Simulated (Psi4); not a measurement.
# C2H3IO (acetyl iodide): MP3/def2-SVP (core potential)

What is the vertical ionisation energy of C2H3IO (acetyl iodide) at MP3/def2-SVP (core potential)? 

Program for the calculation: Psi4 1.11.

9 further runs of the same task are left out: 8 that didn't finish, 1 set aside as unsound or not needed.

### Step 1. The molecule

The species is C2H3IO (7 atoms), meant as a singlet with charge 0. SMILES: `CC(=O)I`. The shape is that of a PBE0-D4/def2-TZVP optimisation.

Bond lengths: C1–C2 1.492 Å, C2–O3 1.175 Å, C2–I4 2.199 Å, C1–H5 1.090 Å, C1–H6 1.091 Å, C1–H7 1.091 Å. Angles: C1–C2–O3 128.0°, C1–C2–I4 111.9°, O3–C2–I4 120.1°, C2–C1–H5 109.4°, C2–C1–H6 109.1°, C2–C1–H7 109.2°, H5–C1–H6 110.8°, H5–C1–H7 110.9°, H6–C1–H7 107.4°.

### Step 2. The energy at MP3/def2-SVP (core potential)

Input file job.json:

```json
{
  "schema_name": "qcschema_input",
  "schema_version": 1,
  "molecule": {
    "schema_name": "qcschema_molecule",
    "schema_version": 2,
    "symbols": ["C", "C", "O", "I", "H", "H", "H"],
    "geometry": [0.52415334, 1.22550629, 0.31424256, -0.05446191, -1.51735559, 0.01889726, 1.0646717, -3.24768332, 0.84703194, -3.45560988, -2.14185338, -2.28503793, 2.21373857, 1.4482861, 1.47256908, 0.79788016, 2.06352424, -1.5497455, -1.09035308, 2.16961346, 1.18204259],
    "molecular_charge": 0,
    "molecular_multiplicity": 1,
    "fix_symmetry": "c1"
  },
  "driver": "energy",
  "model": {
    "method": "mp3",
    "basis": "def2-SVP"
  },
  "keywords": {
    "puream": true,
    "e_convergence": 1e-09,
    "d_convergence": 1e-08,
    "scf_type": "pk",
    "num_frozen_docc": 7,
    "mp_type": "conv"
  }
}
```

The run is started by

```
$ psi4 --qcschema job.json -n 1 --memory 2200MB
```

stdout:

```text
[...]
    !!!  WARNING: ECP capability is in beta. Please check occupations closely.  !!!
[...]
  Running in c1 symmetry.
[...]
  Nuclear repulsion =  172.521789890691878
[...]
  Multiplicity = 1
[...]
  Nalpha       = 24
  Nbeta        = 24
[...]
    Number of basis functions: 83
[...]
   @RHF iter   1:  -448.72523237991891   -3.84024e+00   6.05888e-03 ADIIS/DIIS
[...]
   @RHF iter  14:  -448.87429142322947   -3.29692e-12   5.20811e-09 DIIS
[...]
    Orbital Energies [Eh]
    ---------------------
    Doubly Occupied:
       1A    -20.603578     2A    -11.407756     3A    -11.276723
       4A     -7.734702     5A     -5.590604     6A     -5.579559
       7A     -5.578891     8A     -2.285984     9A     -2.281316
      10A     -2.280609    11A     -2.269362    12A     -2.269353
      13A     -1.446472    14A     -1.050033    15A     -0.909607
      16A     -0.760862    17A     -0.675218    18A     -0.663686
      19A     -0.645798    20A     -0.577726    21A     -0.555217
      22A     -0.405097    23A     -0.376472    24A     -0.373361
[...]
  @RHF Final Energy:  -448.87429142322947
   => Energetics <=
    Nuclear Repulsion Energy =            172.5217898906918776
    One-Electron Energy =               -1067.5961901978864717
    Two-Electron Energy =                 446.2001088839650720
    Total Energy =                       -448.8742914232294652
[...]
 Multipole Moments:
 ------------------------------------------------------------------------------------
     Multipole            Electronic (a.u.)      Nuclear  (a.u.)        Total (a.u.)
 ------------------------------------------------------------------------------------
 L = 1.  Multiply by 2.5417464519 to convert [e a0] to [Debye]
 Dipole X            :        -43.6191455           43.7940680            0.1749225
 Dipole Y            :        -14.0668119           15.2296696            1.1628578
 Dipole Z            :        -29.3205670           29.3973935            0.0768265
 Magnitude           :                                                    1.1784474
[...]
	SCS-MP2 Total Energy (a.u.)        :  -449.43352887312591
	SOS-MP2 Total Energy (a.u.)        :  -449.42443624246908
[...]
	SOS-PI-MP2 Total Energy (a.u.)     :  -449.46675507471832
[...]
	MP2 Total Energy (a.u.)            :  -449.45171413443950
[...]
	SCS-MP3 Total Energy (a.u.)        :  -449.43728892357677
[...]
	MP3 Total Energy (a.u.)            :  -449.46675433624296
[...]
```

The result, in JSON:

```text
{
 "driver": "energy",
 "model": {
  "method": "mp3",
  "basis": "def2-SVP"
 },
 "success": true,
 "return_result": -449.46675433624296,
 "properties": {
  "calcinfo_nbasis": 83,
  "calcinfo_nmo": 83,
  "calcinfo_nalpha": 24,
  "calcinfo_nbeta": 24,
  "calcinfo_natom": 7,
  "nuclear_repulsion_energy": 172.52178989069188,
  "return_energy": -449.46675433624296,
  "scf_one_electron_energy": -1067.5961901978865,
  "scf_two_electron_energy": 446.2001088839651,
  "scf_dipole_moment": [0.17492250555458355, 1.1628577593580722, 0.07682648860087937],
  "scf_total_energy": -448.87429142322947,
  "scf_iterations": 14,
  "mp2_same_spin_correlation_energy": -0.15423438871800899,
  "mp2_opposite_spin_correlation_energy": -0.4231883224920288,
  "mp2_singles_energy": 0.0,
  "mp2_doubles_energy": -0.5774227112100379,
  "mp2_correlation_energy": -0.5774227112100334,
  "mp2_total_energy": -449.4517141344395
 }
}
```

It took 9 s on 1 thread of AMD EPYC 7R43 (Zen 3), shared host; peak memory 0.47 GiB.

### Step 3. The doublet cation

Input file c2h3io.xyz:

```xyz
7
C2H3IO
C      0.277370     0.648510     0.166290
C     -0.028820    -0.802950     0.010000
O      0.563400    -1.718600     0.448230
I     -1.828630    -1.133420    -1.209190
H      1.171460     0.766400     0.779250
H      0.422220     1.091970    -0.820090
H     -0.576990     1.148110     0.625510
```

Input file calc.py:

```python
import psi4

psi4.set_memory(2200000000)
psi4.set_num_threads(1)
psi4.core.set_output_file('c2h3io.out', False)

with open('c2h3io.xyz') as f:
    atoms = ''.join(f.readlines()[2:])
mol = psi4.geometry('1 2\n' + atoms + 'symmetry c1')

psi4.set_options({
    'basis': 'def2-SVP',
    'reference': 'uhf',
    'puream': True,
    'e_convergence': 1e-09,
    'd_convergence': 1e-08,
    'scf_type': 'pk',
    'num_frozen_docc': 7,
    'maxiter': 100,
    'mp_type': 'conv',
})

E = psi4.energy('mp3')
print(f'mp3 energy: {E:.10f} Eh')
```

The run is started by

```
$ python calc.py
```

c2h3io.out:

```text
[...]
    !!!  WARNING: ECP capability is in beta. Please check occupations closely.  !!!
[...]
  Running in c1 symmetry.
[...]
  Nuclear repulsion =  172.521789795814897
[...]
  Multiplicity = 2
[...]
  Nalpha       = 24
  Nbeta        = 23
[...]
    Number of basis functions: 83
[...]
   @UHF iter   1:  -448.41801316686542   -3.53185e+00   5.41755e-03 ADIIS/DIIS
[...]
   @UHF iter  33:  -448.54133883694800   -1.02887e-11   8.63564e-09 DIIS
[...]
   @S^2 Observed:                7.616440671E-01
[...]
    Orbital Energies [Eh]
    ---------------------
    Alpha Occupied:
       1A    -20.826645     2A    -11.627021     3A    -11.463048
       4A     -8.045626     5A     -5.907475     6A     -5.891529
       7A     -5.881237     8A     -2.599328     9A     -2.596974
      10A     -2.586949    11A     -2.576189    12A     -2.575256
      13A     -1.660818    14A     -1.262892    15A     -1.199241
      16A     -0.969170    17A     -0.885123    18A     -0.871634
      19A     -0.843130    20A     -0.773781    21A     -0.748912
      22A     -0.707650    23A     -0.654438    24A     -0.640674
    Alpha Virtual:
      25A     -0.137842    26A     -0.087690    27A      0.012288
[...]
  @UHF Final Energy:  -448.54133883694800
   => Energetics <=
    Nuclear Repulsion Energy =            172.5217897958148967
    One-Electron Energy =               -1055.4432263412381872
    Two-Electron Energy =                 434.3800977084752617
    Total Energy =                       -448.5413388369480003
  UHF NO Occupations:
  HONO-2 :   22  A 1.9982039
  HONO-1 :   23  A 1.9961556
[...]
 Multipole Moments:
 ------------------------------------------------------------------------------------
     Multipole            Electronic (a.u.)      Nuclear  (a.u.)        Total (a.u.)
 ------------------------------------------------------------------------------------
 L = 1.  Multiply by 2.5417464519 to convert [e a0] to [Debye]
 Dipole X            :        -43.6200042           43.7940681            0.1740639
 Dipole Y            :        -13.9986725           15.2296697            1.2309972
 Dipole Z            :        -29.3238180           29.3973936            0.0735756
 Magnitude           :                                                    1.2454179
[...]
	SCS-MP2 Total Energy (a.u.)        :  -449.08377224949629
	SOS-MP2 Total Energy (a.u.)        :  -449.07556933250447
[...]
	SOS-PI-MP2 Total Energy (a.u.)     :  -449.11666398600880
[...]
	MP2 Total Energy (a.u.)            :  -449.10017808347993
[...]
	SCS-MP3 Total Energy (a.u.)        :  -449.08733632863397
[...]
	MP3 Total Energy (a.u.)            :  -449.11443440003058
[...]
```

The script printed:

```text
mp3 energy: -449.1144344000 Eh
```

Run time: 15 s. Hardware: 1 thread of AMD EPYC 7R43 (Zen 3), shared host; peak memory 0.48 GiB.

### Step 4. Results

At MP3/def2-SVP (core potential), 7 core orbitals frozen:

| quantity | value |
| --- | --- |
| singlet C2H3IO: total energy | -449.46675 Eh |
| singlet C2H3IO: HOMO energy (Hartree–Fock orbitals) | -10.16 eV |
| singlet C2H3IO: LUMO energy (Hartree–Fock orbitals) | 2.62 eV |
| singlet C2H3IO: HOMO–LUMO gap (Hartree–Fock orbitals) | 12.78 eV |
| singlet C2H3IO: correlation energy (7 core orbitals frozen) | -592.5 mEh |
| doublet cation: total energy | -449.11443 Eh |
| doublet cation: HOMO energy (Hartree–Fock orbitals) (highest over α and β) | -17.21 eV |
| doublet cation: LUMO energy (Hartree–Fock orbitals) (lowest over α and β) | -8.01 eV |
| doublet cation: correlation energy (7 core orbitals frozen) | -573.1 mEh |
| doublet cation: ⟨S²⟩ of the reference determinant | 0.762 |
| vertical ionisation energy (to the doublet cation) | 9.587 eV |

Removing an electron at fixed nuclei costs 9.59 eV (925 kJ/mol).
